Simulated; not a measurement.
CH4BNO, SMILES B1NCO1, vertical energies of changing the electron count

Computed with an electronic-structure code through its Python package.

Notebook, run cell by cell (the value of a cell's last expression is shown):

```python
import dft as az
```

```python
def single_point(molecule, charge=0, unpaired=0):
    calc = molecule.calculation().basis(gaussian="def2-SVPD").functional("b3lyp")
    if charge:
        calc = calc.charge(charge)
    if unpaired:
        calc = calc.spin("collinear", total=unpaired)
    report = calc.run(threads=1).report
    if report["published_state_doubts"]:
        print("  doubts:", report["published_state_doubts"])
    return report["free_energy_ev"]
```

```python
geometry_ang = [
    ("B", (-0.3431, 0.7769, -0.8251)),
    ("N", (0.3789, 0.6441, 0.4897)),
    ("C", (0.3967, -0.7458, 0.1805)),
    ("O", (-0.1368, -0.6432, -1.0226)),
    ("H", (-1.2884, 1.5331, -1.123)),
    ("H", (-0.3057, 0.8231, 1.2613)),
    ("H", (-0.126, -1.3651, 0.9206)),
    ("H", (1.5167, -1.0801, 0.0627)),
]
molecule = az.Crystal.molecule()
for symbol, xyz in geometry_ang:
    molecule = molecule.atom(symbol, xyz)
```

```python
parent = single_point(molecule, 0, 0)
cation = single_point(molecule, 1, 1)
print(f"E(N)   = {parent:.5f} eV")
print(f"E(N-1) = {cation:.5f} eV  (1 unpaired)")
print(f"vertical ionisation energy {cation - parent:.3f} eV")
anion = single_point(molecule, -1, 1)
print(f"E(N+1) = {anion:.5f} eV  (1 unpaired)")
print(f"vertical electron affinity {parent - anion:.3f} eV" + ("" if anion < parent else " (unbound in this basis)"))
print(f"fundamental gap IP - EA = {cation + anion - 2 * parent:.3f} eV")
```

    E(N)   = -5311.78981 eV
    E(N-1) = -5301.60466 eV  (1 unpaired)
    vertical ionisation energy 10.185 eV
    E(N+1) = -5310.81213 eV  (1 unpaired)
    vertical electron affinity -0.978 eV (unbound in this basis)
    fundamental gap IP - EA = 11.163 eV

At this unrelaxed geometry removing an electron costs 10.19 eV and an added one is unbound in this basis (by 0.98 eV).

What to keep in mind:
- Total energies depend on the basis set; only differences at equal settings carry meaning.
- The geometry is a force-field or estimated start, not a minimum of this method, and the basis set is short of its limit. All parts are taken at fixed geometry, without zero-point energy. At an unrelaxed start these energies can be a whole eV from those at the minimum, and a small affinity can change sign.
- b3lyp holds the VWN-RPA fit, as in Gaussian; the form of ORCA and Turbomole is b3lyp5.
- A negative electron affinity means that the anion is unbound here; its size hangs on the basis and tends to about zero as the basis grows, and so does its part in any gap built on it.
- Run time: 18 s on 1 thread of Intel(R) Xeon(R) 6975P-C (Granite Rapids), on a shared host, peak memory 0.31 GiB.

(Lines on the test bed's own set-up are left out of the output.)
